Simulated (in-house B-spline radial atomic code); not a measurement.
# Cf⁹⁺: ionisation energy by several methods

One table from this session's results is given with a row withheld; the runs are named, their logs left out.

The numbers are computed with in-house B-spline radial atomic code version 1 (scalar-relativistic (X2C), several functionals, spin-polarised; spherical all-electron atom at the radial basis limit), except any that are marked as measured or tabulated.

## Starting point

* element: californium (Z = 98)
* charge: +9
* electrons: 89
* configuration: [Xe] 4f14 5d10 5f7 6s2 6p2
* nucleus: Fermi, rms radius 5.843 fm

The outer shells:

[Xe] 4f14 5d10 5f7 6s2 6p2
```
[Xe] core
4f [↑↓][↑↓][↑↓][↑↓][↑↓][↑↓][↑↓]
5d [↑↓][↑↓][↑↓][↑↓][↑↓]
5f [↑ ][↑ ][↑ ][↑ ][↑ ][↑ ][↑ ]
6s [↑↓]
6p [↑ ][↑ ][  ]
```

Where spins are not typed, each open shell is filled with up spins first.

Set-up of the first run:

Settings of the run:

```ini
Z = 98
electrons = 89.0
configuration = [Xe] 4f14 5d10 5f7 6s2 6p2
hamiltonian = x2c
method = pbesol
spin_polarised = True
nucleus = fermi
rms_radius = 5.843482606682491
mass_number = 251
atomic_mass = 251.079587171
speed_of_light = 137.035999084
```

Steps of the session up to this table: PBEsol, a GGA; BLYP, a GGA; Hartree-Fock; revTPSS, a meta-GGA; RPBE, a GGA.

One table of the session follows, with a row left open; its other results are not shown here.

| method | ΔSCF (eV) |
| --- | --- |
| PBEsol | 144.76 |
| BLYP | ? |
| RPBE | 144.74 |
| revTPSS | 144.74 |
| Hartree-Fock | 143.36 |

Q: Estimate the row for BLYP from the others.

The run gave: ΔSCF (eV): 144.26. In the column «ΔSCF (eV)» it lies between Hartree-Fock (143.36) and RPBE (144.74).

Cost: 5 timed runs behind this needed 0.24 to 0.41 s of wall time each (median 0.26 s), on one thread (processor not recorded).
